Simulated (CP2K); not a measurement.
# PM6 run of [SiF5]− (SMILES F[Si-](F)(F)(F)F)

Aim: the vertical ionisation energy of [SiF5]− at PM6, from 2 runs. 

The calculation is run with CP2K 2026.2.

10 further runs of the same task are left out: 7 that didn't finish, 3 set aside as unsound or not needed.

## 1. Starting point

[SiF5]− has 6 atoms, charge -1, and is taken as a singlet. SMILES: `F[Si-](F)(F)(F)F`. The shape is that of a PBE0-D4/def2-TZVPD optimisation.

Bond lengths: F1–Si2 1.669 Å, Si2–F3 1.628 Å, Si2–F4 1.628 Å, Si2–F5 1.669 Å, Si2–F6 1.627 Å. Angles: F1–Si2–F3 90.0°, F1–Si2–F4 90.0°, F1–Si2–F5 180.0°, F1–Si2–F6 90.0°, F3–Si2–F4 120.0°, F3–Si2–F5 90.0°, F3–Si2–F6 120.0°, F4–Si2–F5 90.0°, F4–Si2–F6 120.0°, F5–Si2–F6 90.0°.

## 2. The energy at PM6

molecule.xyz reads:

```xyz
6

F     -0.716900    -1.106000     1.023500
Si     0.000000     0.000000     0.000000
F     -1.466700     0.583500    -0.396400
F      0.651500    -1.218400    -0.860200
F      0.716500     1.105800    -1.024000
F      0.815500     0.635100     1.257000
```

gas.inp reads:

```
&GLOBAL
   PROJECT_NAME gas
   RUN_TYPE ENERGY
   PRINT_LEVEL MEDIUM
&END GLOBAL
&FORCE_EVAL
   METHOD QUICKSTEP
   &DFT
      CHARGE -1
      &QS
         METHOD PM6
         EPS_DEFAULT 1.0E-10
         &SE
            &COULOMB
               CUTOFF [angstrom] 50
               RC_RANGE [angstrom] 0
            &END COULOMB
            &EXCHANGE
               CUTOFF [angstrom] 50
               RC_RANGE [angstrom] 0
            &END EXCHANGE
         &END SE
      &END QS
      &POISSON
         PERIODIC NONE
         POISSON_SOLVER ANALYTIC
      &END POISSON
      &SCF
         SCF_GUESS ATOMIC
         EPS_SCF 1.0E-06
         MAX_SCF 150
         ADDED_MOS 4
         &DIAGONALIZATION
            ALGORITHM STANDARD
         &END DIAGONALIZATION
         &MIXING
            METHOD DIRECT_P_MIXING
            ALPHA 0.4
         &END MIXING
      &END SCF
      &PRINT
         &MOMENTS
            PERIODIC F
            REFERENCE COM
            MAX_MOMENT 1
         &END MOMENTS
         &MO ON
            ENERGIES T
            OCCUPATION_NUMBERS T
            NDIGITS 6
            &EACH
               QS_SCF 0
            &END EACH
            ADD_LAST NUMERIC
         &END MO
         &HIRSHFELD OFF
         &END HIRSHFELD
      &END PRINT
   &END DFT
   &SUBSYS
      # vacuum box
      &CELL
         ABC 14.3 14.3 14.3
         PERIODIC NONE
      &END CELL
      &TOPOLOGY
         COORD_FILE_NAME molecule.xyz
         COORD_FILE_FORMAT XYZ
         &CENTER_COORDINATES
         &END CENTER_COORDINATES
      &END TOPOLOGY
   &END SUBSYS
&END FORCE_EVAL
```

Started as:

```
$ OMP_NUM_THREADS=1 cp2k.psmp gas.inp > gas.out
```

Log:

```text
CP2K| version string:                                       CP2K version 2026.2
 CP2K| Input file name                                                   gas.inp

 GLOBAL| Basis set file name                                           BASIS_SET
 GLOBAL| Potential file name                                           POTENTIAL
 GLOBAL| Coordinate file name                                       molecule.xyz
 GLOBAL| Method name                                                        CP2K
 GLOBAL| Project name                                                        gas
 GLOBAL| Run type                                                         ENERGY
 GLOBAL| FFT library                                                       FFTW3
 GLOBAL| Diagonalization library                                       ScaLAPACK
 GLOBAL| Global print level                                               MEDIUM
 GLOBAL| Total number of message passing processes                             1
 GLOBAL| Number of threads for this process                                    1
 GLOBAL| CPU model name                                                  UNKNOWN

 CELL| Volume [angstrom^3]:                                          2924.207000
 CELL| Vector a [angstrom]:      14.300     0.000     0.000   |a| =    14.300000
 CELL| Vector b [angstrom]:       0.000    14.300     0.000   |b| =    14.300000
 CELL| Vector c [angstrom]:       0.000     0.000    14.300   |c| =    14.300000
 CELL| Angle (b,c), alpha [degree]:                                    90.000000
 CELL| Angle (a,c), beta  [degree]:                                    90.000000
 CELL| Angle (a,b), gamma [degree]:                                    90.000000
 CELL| Numerically orthorhombic:                                             YES
 CELL| Periodicity                                                          NONE

 GENERATE|  Preliminary Number of Bonds generated:                             0
 GENERATE|  Achieved consistency in connectivity generation.

                                   2008 - 2015

 SEMIEMPIRICAL|                             Coulomb Integral cutoff/taper values
 SEMIEMPIRICAL| Cutoff [a.u.]                                             94.486
 SEMIEMPIRICAL| Taper  [a.u.]                                             94.486
 SEMIEMPIRICAL| Range  [a.u.]                                              0.000

 SEMIEMPIRICAL|                            Exchange Integral cutoff/taper values
 SEMIEMPIRICAL| Cutoff [a.u.]                                             94.486
 SEMIEMPIRICAL| Taper  [a.u.]                                             94.486
 SEMIEMPIRICAL| Range  [a.u.]                                              0.000

 ATOMIC KIND INFORMATION

  1. Atomic kind: F                                     Number of atoms:       5

     Orbital Basis Set                                           Fluorine_STO-6G

       Number of orbital shell sets:                                           2
       Number of orbital shells:                                               2
       Number of primitive Cartesian functions:                               12
       Number of Cartesian basis functions:                                    4
       Number of spherical basis functions:                                    4
       Norm type:                                                              2

     AE Potential information for                                       Fluorine
       Gaussian exponent of the core charge distribution:               3.858025
       Electronic configuration (s p d ...):                       2   5   0   0

  2. Atomic kind: Si                                    Number of atoms:       1

     Orbital Basis Set                                            Silicon_STO-6G

       Number of orbital shell sets:                                           3
       Number of orbital shells:                                               3
       Number of primitive Cartesian functions:                               18
       Number of Cartesian basis functions:                                   10
       Number of spherical basis functions:                                    9
       Norm type:                                                              2

     AE Potential information for                                        Silicon
       Gaussian exponent of the core charge distribution:               1.623245
       Electronic configuration (s p d ...):                       2   2   0   0

 MOLECULE KIND INFORMATION

 All atoms are their own molecule, skipping detailed information

 TOTAL NUMBERS AND MAXIMUM NUMBERS

  Total number of            - Atomic kinds:                                   2
                             - Atoms:                                          6
                             - Shell sets:                                    13
                             - Shells:                                        13
                             - Primitive Cartesian functions:                 78
                             - Cartesian basis functions:                     30
                             - Spherical basis functions:                     29

  Maximum angular momentum of the orbital basis functions:                     2

 MODULE QUICKSTEP: ATOMIC COORDINATES IN ANGSTROM

   Atom Kind Element         X             Y             Z       Z(eff)     Mass
      1    1 F     9      6.758700      6.100300      8.057000   7.0000  18.9984
      2    2 Si   14      7.475600      7.206300      7.033500   4.0000  28.0855
      3    1 F     9      6.008900      7.789800      6.637100   7.0000  18.9984
      4    1 F     9      8.127100      5.987900      6.173300   7.0000  18.9984
      5    1 F     9      8.192100      8.312100      6.009500   7.0000  18.9984
      6    1 F     9      8.291100      7.841400      8.290500   7.0000  18.9984

 SCF PARAMETERS         Density guess:                                    ATOMIC
                        --------------------------------------------------------
                        max_scf:                                             150
                        max_scf_history:                                       0
                        max_diis:                                              4
                        --------------------------------------------------------
                        eps_scf:                                        1.00E-06
                        eps_scf_history:                                0.00E+00
                        eps_diis:                                       1.00E-01
                        eps_eigval:                                     1.00E-05
                        --------------------------------------------------------
                        level_shift [a.u.]:                             0.000000
                        added MOs                                         4    0
                        --------------------------------------------------------
                        Mixing method:                           DIRECT_P_MIXING
                        --------------------------------------------------------
                        No outer SCF

 PW_GRID| Information for grid number                                          1
 PW_GRID| Cutoff [a.u.]                                                      1.0
 PW_GRID| spherical cutoff:                                                   NO
 PW_GRID|   Bounds   1             -7       7                Points:          15
 PW_GRID|   Bounds   2             -7       7                Points:          15
 PW_GRID|   Bounds   3             -7       7                Points:          15
 PW_GRID| Volume element (a.u.^3)   5.847         Volume (a.u.^3)     19733.5272
 PW_GRID| Grid span                                                    FULLSPACE

 POISSON| Solver                                                        ANALYTIC
 POISSON| Periodicity                                                       NONE

 Extrapolation method: initial_guess

 Number of electrons:                                                         40
 Number of occupied orbitals:                                                 20
 Number of molecular orbitals:                                                24

 Number of orbital functions:                                                 29
 Number of independent orbital functions:                                     29

 SCF WAVEFUNCTION OPTIMIZATION

  Step     Update method      Time    Convergence         Total energy    Change
  ------------------------------------------------------------------------------
     1 P_Mix/Diag. 0.40E+00    0.0     0.82532676       -85.3705168155 -8.54E+01
     2 P_Mix/Diag. 0.40E+00    0.0     0.44570746       -86.8830806859 -1.51E+00
     3 P_Mix/Diag. 0.40E+00    0.0     0.23579116       -87.8912625909 -1.01E+00
     4 P_Mix/Diag. 0.40E+00    0.0     0.12260647       -88.5503221772 -6.59E-01
     5 P_Mix/Diag. 0.40E+00    0.0     0.09525249       -88.9738442432 -4.24E-01
     6 DIIS/Diag.  0.99E-02    0.0     0.14194358       -89.2421536876 -2.68E-01
     7 P_Mix/Diag. 0.40E+00    0.0     0.00265527       -89.6804661995 -4.38E-01
     8 DIIS/Diag.  0.11E-03    0.0     0.00135466       -89.6804783564 -1.22E-05
     9 DIIS/Diag.  0.30E-03    0.0     0.00065761       -89.6805000137 -2.17E-05
    10 DIIS/Diag.  0.13E-03    0.0     0.00027638       -89.6805024270 -2.41E-06
    11 DIIS/Diag.  0.15E-03    0.0     0.00070714       -89.6805018805  5.47E-07
    12 DIIS/Diag.  0.47E-03    0.0     0.00116013       -89.6804948737  7.01E-06
    13 DIIS/Diag.  0.20E-04    0.0     0.00005122       -89.6805031270 -8.25E-06
    14 DIIS/Diag.  0.36E-05    0.0     0.00000948       -89.6805031400 -1.30E-08
    15 DIIS/Diag.  0.47E-06    0.0     0.00000071       -89.6805031404 -4.20E-10

  *** SCF run converged in    15 steps ***

  Core-core repulsion energy [eV]:                           3338.64231139264621
  Core Hamiltonian energy [eV]:                             -4173.07794898822613
  Two-electron integral energy [eV]:                        -3211.78991561501107
  Electronic energy [eV]:                                   -5778.97290679573143

  Total energy [eV]:                                        -2440.33059540308568

  Atomic reference energy [eV]:                              2418.01216170701491
  Heat of formation [kcal/mol]:                              -514.67534855893666

 MO| EIGENVALUES AND OCCUPATION NUMBERS
 MO|
 MO|  Index      Eigenvalue [a.u.]        Eigenvalue [eV]             Occupation
 MO|      1              -1.301786             -35.423393               2.000000
 MO|      2              -1.301737             -35.422075               2.000000
 MO|      3              -1.278072             -34.778101               2.000000
 MO|      4              -1.267334             -34.485901               2.000000
 MO|      5              -1.242283             -33.804253               2.000000
 MO|      6              -0.474820             -12.920518               2.000000
 MO|      7              -0.400889             -10.908734               2.000000
 MO|      8              -0.399792             -10.878897               2.000000
 MO|      9              -0.399750             -10.877762               2.000000
 MO|     10              -0.399497             -10.870854               2.000000
 MO|     11              -0.399487             -10.870592               2.000000
 MO|     12              -0.383923             -10.447075               2.000000
 MO|     13              -0.383902             -10.446509               2.000000
 MO|     14              -0.382370             -10.404827               2.000000
 MO|     15              -0.354104              -9.635657               2.000000
 MO|     16              -0.342198              -9.311681               2.000000
 MO|     17              -0.342186              -9.311349               2.000000
 MO|     18              -0.326782              -8.892177               2.000000
 MO|     19              -0.326751              -8.891355               2.000000
 MO|     20              -0.298189              -8.114131               2.000000
 MO|     21               0.208614               5.676676               0.000000
 MO|     22               0.223441               6.080145               0.000000
 MO|     23               0.223448               6.080341               0.000000
 MO|     24               0.229816               6.253616               0.000000
 MO| Sum:                                                              40.000000
 MO| E(Fermi):           -0.298189 a.u.         -8.114131 eV
 MO| Band gap:            0.506803 a.u.         13.790807 eV

 POPULATION ANALYSIS

  # Atom   Element   Kind        Atomic population                    Net charge
       1      F         1                 7.375427                     -0.375427
       3      F         1                 7.300123                     -0.300123
       4      F         1                 7.300138                     -0.300138
       5      F         1                 7.375430                     -0.375430
       6      F         1                 7.299990                     -0.299990
       2      Si        2                 3.348891                      0.651109
 # Total charge                          40.000000                     -1.000000

 SE_DIPOLE| Dipole type                                             non-periodic
 SE_DIPOLE| Moment [a.u.]          -0.00026983      -0.00018289      -0.00041203
 SE_DIPOLE| Moment [Debye]         -0.00068585      -0.00046485      -0.00104728
 SE_DIPOLE| Derivative [a.u.]       0.00000000       0.00000000       0.00000000

 ENERGY| Total FORCE_EVAL ( QS ) energy [hartree]            -89.680503140420541

 MEMORY| Estimated peak process memory [MiB]                                 138

 -------------------------------------------------------------------------------
 ----                             MULTIGRID INFO                            ----
 -------------------------------------------------------------------------------
 total grid count     :           930              cutoff [a.u.]            1.00

 -------------------------------------------------------------------------------
 -                                                                             -
 -                                T I M I N G                                  -
 -                                                                             -
 -------------------------------------------------------------------------------
 SUBROUTINE                       CALLS  ASD         SELF TIME        TOTAL TIME
                                MAXIMUM       AVERAGE  MAXIMUM  AVERAGE  MAXIMUM
 CP2K                                 1  1.0    0.002    0.002    0.023    0.023
 qs_energies                          1  2.0    0.000    0.000    0.017    0.017
 scf_env_do_scf                       1  3.0    0.000    0.000    0.016    0.016
 scf_env_do_scf_inner_loop           15  4.0    0.000    0.000    0.016    0.016
 qs_scf_new_mos                      15  5.0    0.000    0.000    0.011    0.011
 calculate_dm_sparse                 15  6.0    0.000    0.000    0.006    0.006
 cp_dbcsr_plus_fm_fm_t               15  7.0    0.000    0.000    0.006    0.006
 dbcsr_multiply_generic              15  8.0    0.000    0.000    0.005    0.005
 qs_ks_update_qs_env                 15  5.0    0.000    0.000    0.004    0.004
 rebuild_ks_matrix                   15  6.0    0.000    0.000    0.003    0.003
 build_se_fock_matrix                15  7.0    0.000    0.000    0.003    0.003
 build_fock_matrix_coulomb           15  8.0    0.001    0.001    0.002    0.002
 make_m2s                            30  9.0    0.000    0.000    0.002    0.002
 qs_init_subsys                       1  2.0    0.000    0.000    0.002    0.002
 eigensolver_simple                  15  6.0    0.000    0.000    0.002    0.002
 -------------------------------------------------------------------------------

 -------------------------------------------------------------------------------
```

Run time: 0.2 s. Hardware: 1 thread of Arm Neoverse V2, shared host.

[end of part 1 of 2]
